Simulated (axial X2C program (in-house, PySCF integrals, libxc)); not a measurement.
**All-electron X2C curves of AtSe⁺**

Aim: find the lowest determinant of AtSe⁺, scan the bond at several levels and fit the constants, once spin-free and once with spin–orbit coupling.

The runs use an in-house X2C program for linear molecules on PySCF integrals; all-electron X2C, At dyall-cv3z, Se dyall-cv3z.

All values are calculated.

### Step 1. Set-up

File task.json:

```json
{"zs": [85, 34], "q": 1, "bas": ["dyall-cv3z", "dyall-cv3z"], "levels": ["PBE0", "HF", "LDA"], "cc": true, "r0": 2.63, "thr": -1.0, "nmax": 90, "npts": 10, "nst": 2, "ntry": 6}
```

Keys: zs atomic numbers; q charge; bas basis sets; levels methods (HF also brings MP2); cc coupled cluster on or off; r0 starting distance in Å; thr threshold in hartree for freezing inner shells (an s shell follows its p shell); nmax most natural virtual spinors; npts points asked for on the curve; nst determinants followed; ntry starts of the search.

Command:

```sh
$ python so2c.py task.json out
```

Spin-free means the one-electron spin-free X2C Hamiltonian; two-component (2c) means X2C with spin–orbit coupling and atomic mean-field two-electron Coulomb and Gaunt terms. Basis: At dyall-cv3z contracted to [12s14p10d5f1g], Se dyall-cv3z contracted to [8s9p6d4f1g]; Gaussian nuclei, density fitting. Masses: At 209.987 u, Se 79.917 u.

Notation: σ, π±, δ± give the projection m of an orbital's angular momentum (0, ±1, ±2), α and β its spin, Λ and M_S the sums; ω is the projection of a spinor's total angular momentum and Ω the sum. Logs are in hartree.

The results follow Hamiltonian by Hamiltonian and level by level.

### Step 2. Which state to follow

PBE0 moves the distance from 2.630 Å to 2.509 Å and compares determinants there.

Spin-free determinants:

| ΔE (eV) | state | open shells |
| --- | --- | --- |
| 0.00 | M_S = 1, Λ = 0 | beyond closed shells: π+α, π-α |
| 0.68 | M_S = 0, Λ = 0 | beyond closed shells: π+β, π-α |
| 0.68 | M_S = 0, Λ = 2 | beyond closed shells: π+α, π+β |
| 2.04 | M_S = 1, Λ = 2 | beyond closed shells: 2 × π+α, 2 × π+β, 2 × π-α |
| 2.91 | M_S = 1, Λ = 1 | beyond closed shells: σα, π+α |
| 3.14 | M_S = 0, Λ = 1 | beyond closed shells: σα, π+β |
| 3.37 | M_S = 2, Λ = 1 | beyond closed shells: σα, 2 × π+α, π+β, 2 × π-α |

Two-component determinants:

| ΔE (eV) | state | open shells |
| --- | --- | --- |
| 0.00 | Ω = 0 | closed shell |
| 0.06 | Ω = 1 | excess of +ω over −ω: ω = -1/2, ω = 3/2 |
| 0.57 | Ω = 2 | excess of +ω over −ω: ω = 1/2, ω = 3/2 |
| 1.29 | Ω = 3 | excess of +ω over −ω: 2 × ω = 3/2 |
| 1.64 | Ω = 0 | closed shell |
| 2.62 | Ω = 1 | excess of +ω over −ω: 2 × ω = 1/2 |
| 3.14 | Ω = 1 | excess of +ω over −ω: 2 × ω = 1/2 |

### Step 3. PBE0, spin-free

State followed: M_S = 1, Λ = 0 (beyond closed shells: π+α, π-α). The scan is laid around 2.459 Å, a first estimate of the minimum, and this SCF restarts from the orbitals of the search.

The SCF at the reference distance of 2.459 Å:

```text
spin-free X2C-1e  PBE0
basis functions 250  fitting functions 1408  grid points 5803
iter        total energy     max residual
   1     -25302.492327555     7.49e+00
   2     -25303.042442997     1.02e-01
   3     -25303.044909987     7.65e-02
   4     -25303.045050628     3.64e-02
   5     -25303.045800341     1.86e-02
   6     -25303.045877435     1.33e-02
   7     -25303.045907501     1.82e-04
   8     -25303.045907749     5.80e-04
   9     -25303.045907983     2.64e-05
  10     -25303.045907988     3.64e-05
  11     -25303.045907990     4.55e-06
converged
one-electron -35811.31512894  Coulomb 10395.43244311  exact exchange -125.33574508  xc functional -383.75596003  nuclear repulsion 621.92848294
```

Along the bond, energies from the lowest point:

| R (Å) | E (eV) | μ (D) | HOMO (eV) | LUMO (eV) | iterations |
| --- | --- | --- | --- | --- | --- |
| 2.139 | 1.2145 | 0.48 | -13.20 | -10.02 | 24 |
| 2.238 | 0.4695 | 0.72 | -13.35 | -10.18 | 16 |
| 2.312 | 0.1665 | 0.92 | -13.45 | -10.28 | 15 |
| 2.385 | 0.0237 | 1.14 | -13.53 | -10.38 | 13 |
| 2.459 | 0.0000 | 1.37 | -13.60 | -10.47 | 11 |
| 2.545 | 0.0815 | 1.65 | -13.66 | -10.56 | 15 |
| 2.631 | 0.2443 | 1.95 | -13.69 | -10.65 | 14 |
| 2.742 | 0.5276 | 2.34 | -13.68 | -10.73 | 15 |
| 2.877 | 0.9276 | 2.84 | -13.55 | -10.81 | 15 |

Dipoles are positive if Se is the positive end and refer to the centre of mass.

Outer orbitals at the reference distance:

```tsv
symmetry	occupied	ε (eV)	atomic character
σα	yes	-29.38	64% At s, 27% Se s, 5% Se p
σβ	yes	-28.68	71% At s, 18% Se s, 6% Se p
σα	yes	-26.15	61% Se s, 27% At s, 7% At p
σβ	yes	-24.55	67% Se s, 19% At s, 9% At p
σα	yes	-16.78	49% Se p, 42% At p, 4% Se s
σβ	yes	-16.34	47% Se p, 43% At p, 6% Se s
π+α	yes	-15.83	59% Se p, 38% At p
π-α	yes	-15.83	59% Se p, 38% At p
π-β	yes	-14.43	67% At p, 29% Se p, 2% Se d
π+β	yes	-14.43	67% At p, 29% Se p, 2% Se d
π-α	yes	-13.60	59% At p, 38% Se p
π+α	yes	-13.60	59% At p, 38% Se p
π+β	no	-10.47	66% Se p, 30% At p, 3% At d
π-β	no	-10.47	66% Se p, 30% At p, 3% At d
σα	no	-8.59	40% At p, 35% Se p, 10% At d
σβ	no	-8.12	38% At p, 36% Se p, 11% At d
```

PBE0 fields in the half plane through the axis: z from -2.4 to 4.8 Å across, distance from the axis 0.15 to 2.25 Å upwards; At lies at z = 0 and Se at z = 2.459 Å; the ELF is damped to zero where the density is low.

log10 density (e/bohr³). Ten even steps from '0' (-4.95 ) to '9' (1.99 ):
```
0011222333222222222211000
0112233333333333333221100
1122334444433333433332110
1223344454444444444433211
1233445555554455555443221
1234455666555555555543321
2234556777655556766544321
2234557898765567986554321
```

ELF. Ten even steps from '0' (0.00 ) to '9' (0.86 ):
```
0000013443200000111000000
0000246676420012343210000
0002468888631135677531000
0013688988753357999853000
0014687766665578999974100
0024665444456775458985200
0024654777436732533886300
0024546353636717292686300
```

Re = 2.439 Å, ωe = 286.3 cm⁻¹, ωexe = 0.559 cm⁻¹, Be = 0.04896 cm⁻¹, De = 3.40 eV, μ = 1.31 D.

### Step 4. HF, spin-free

Output at 2.459 Å:

```text
spin-free X2C-1e  HF
basis functions 250  fitting functions 1408  grid points 5803
iter        total energy     max residual
   1     -25295.297183207     6.97e-01
   2     -25295.344724265     1.20e-02
   3     -25295.347448096     3.26e-02
   4     -25295.348921870     1.82e-02
   5     -25295.349694505     3.16e-03
   6     -25295.350010832     7.18e-03
   7     -25295.350070760     2.57e-03
   8     -25295.350084235     3.84e-04
   9     -25295.350086443     4.90e-04
  10     -25295.350087622     1.59e-04
  11     -25295.350088168     1.40e-04
  12     -25295.350088377     1.05e-04
  13     -25295.350088416     2.23e-05
  14     -25295.350088421     5.25e-06
  15     -25295.350088421     4.21e-06
  16     -25295.350088421     4.48e-07
converged
one-electron -35811.59590382  Coulomb 10395.86947693  exact exchange -501.55214448  xc functional 0.00000000  nuclear repulsion 621.92848294
```

Re = 2.482 Å, ωe = 236.6 cm⁻¹, ωexe = 1.15 cm⁻¹, Be = 0.04729 cm⁻¹, De = 1.15 eV, μ = 2.78 D.

### Step 5. LDA, spin-free

The SCF at the reference distance of 2.459 Å:

```text
spin-free X2C-1e  LDA
basis functions 250  fitting functions 1408  grid points 5803
iter        total energy     max residual
   1     -25286.600631986     3.01e+00
   2     -25286.623398195     3.12e-02
   3     -25286.624448510     2.16e-01
   4     -25286.624622417     4.44e-02
   5     -25286.624969358     4.19e-02
   6     -25286.624982874     6.82e-03
   7     -25286.624985620     3.39e-03
   8     -25286.624985762     1.30e-03
   9     -25286.624985811     3.09e-04
  10     -25286.624985813     1.75e-04
  11     -25286.624985813     3.24e-05
  12     -25286.624985813     3.47e-05
  13     -25286.624985813     4.74e-06
converged
one-electron -35809.29493882  Coulomb 10393.21477870  exact exchange 0.00000000  xc functional -492.47330864  nuclear repulsion 621.92848294
```

Re = 2.438 Å, ωe = 282.8 cm⁻¹, ωexe = 0.542 cm⁻¹, Be = 0.04899 cm⁻¹, De = 4.55 eV, μ = 1.05 D.

### Step 6. Correlated methods, spin-free

Correlated methods: 12 electrons correlated (frozen shells, counted by type: At 5 s, 4 p, 3 d, 1 f; Se 3 s, 2 p, 1 d), 248 virtual spinors in MP2, 89 natural virtuals in coupled cluster.

Output of the correlated part at 2.459 Å:

```text
correlated 12  virtual 248  natural virtual 89  E(MP2) -0.235728246  MP2 remainder -0.009151444
iter   CCSD correlation   residual
   1     -0.243188787   1.35e-01
   2     -0.251470237   6.36e-02
   3     -0.254935926   4.01e-02
   4     -0.256106597   2.35e-02
   5     -0.256719115   9.71e-03
   6     -0.256725579   2.76e-03
   7     -0.256745768   7.64e-04
   8     -0.256743638   2.72e-04
   9     -0.256742613   1.13e-04
  10     -0.256743570   4.58e-05
  11     -0.256743477   1.55e-05
  12     -0.256743690   5.45e-06
  13     -0.256743607   2.18e-06
  14     -0.256743592   8.50e-07
(T) -0.013114101  T1 0.0698  D1 0.1617  max T2 0.096
```

T1 in the output is the amplitude norm over the root of the electron number; divide by √2 for the Lee–Taylor value.

MP2: Re = 2.414 Å, ωe = 317 cm⁻¹, Be = 0.04996 cm⁻¹, De = 2.67 eV.

CCSD: Re = 2.457 Å, ωe = 279.2 cm⁻¹, ωexe = 0.657 cm⁻¹, Be = 0.04823 cm⁻¹, De = 2.65 eV. T1 at Re = 0.049 (Lee–Taylor, the printed value over √2).

CCSD(T): Re = 2.462 Å, ωe = 280.4 cm⁻¹, ωexe = 0.587 cm⁻¹, Be = 0.04803 cm⁻¹, De = 2.85 eV. T1 at Re = 0.050 (Lee–Taylor, the printed value over √2).

### Step 7. A higher determinant, spin-free

State: M_S = 0, Λ = 0 (beyond closed shells: π+β, π-α).

Output at the reference distance:

```text
spin-free X2C-1e  PBE0
basis functions 250  fitting functions 1408  grid points 5803
iter        total energy     max residual
   1     -25302.467751416     7.49e+00
   2     -25303.017527877     9.96e-02
   3     -25303.020016012     7.53e-02
   4     -25303.020860191     3.55e-02
   5     -25303.020967766     1.90e-02
   6     -25303.021068237     9.43e-04
   7     -25303.021068935     6.79e-04
   8     -25303.021069365     6.57e-05
   9     -25303.021069374     6.33e-05
  10     -25303.021069379     3.09e-06
converged
one-electron -35810.84314984  Coulomb 10394.95091612  exact exchange -125.32329941  xc functional -383.73401919  nuclear repulsion 621.92848294
```

| R (Å) | E above the lowest PBE0 point (eV) |
| --- | --- |
| 2.139 | 1.867 |
| 2.238 | 1.127 |
| 2.312 | 0.829 |
| 2.385 | 0.692 |
| 2.459 | 0.676 |
| 2.545 | 0.768 |
| 2.631 | 0.943 |
| 2.742 | 1.246 |
| 2.877 | 1.678 |

Re = 2.433 Å, ωe = 291.8 cm⁻¹, ωexe = 0.523 cm⁻¹, Be = 0.04919 cm⁻¹, μ = 0.89 D. ⟨S²⟩ = 1.00 against 0.00 for a pure state, so this determinant mixes spins. Te = 0.67 eV.

### Step 8. The spin-free curves together

Energy (eV) of the followed determinant, spin-free, from each level's lowest point:

| R (Å) | PBE0 | HF | MP2 | CCSD | CCSD(T) | LDA |
| --- | --- | --- | --- | --- | --- | --- |
| 2.139 | 1.215 | 1.332 | 1.194 | n/a | n/a | 1.176 |
| 2.238 | 0.469 | 0.560 | 0.425 | 0.554 | 0.582 | 0.453 |
| 2.312 | 0.167 | 0.235 | 0.123 | 0.218 | 0.235 | 0.160 |
| 2.385 | 0.024 | 0.063 | 0.000 | 0.048 | 0.055 | 0.022 |
| 2.459 | 0.000 | 0.000 | 0.010 | 0.000 | 0.000 | 0.000 |
| 2.545 | 0.082 | 0.018 | 0.139 | 0.056 | 0.051 | 0.080 |
| 2.631 | 0.244 | 0.097 | 0.341 | 0.195 | 0.189 | 0.240 |
| 2.742 | 0.528 | 0.243 | 0.654 | 0.446 | 0.444 | 0.520 |
| 2.877 | 0.928 | 0.434 | 1.059 | n/a | n/a | 0.919 |

(Continued in part 2 of 2.)

Run times: 13 timed runs behind this (inputs of 2 atoms) took 4.2 s to 1.7 min of wall time each (median 12 s), on one thread of Arm Neoverse V1. The hosts were shared with other jobs, which can slow a run.
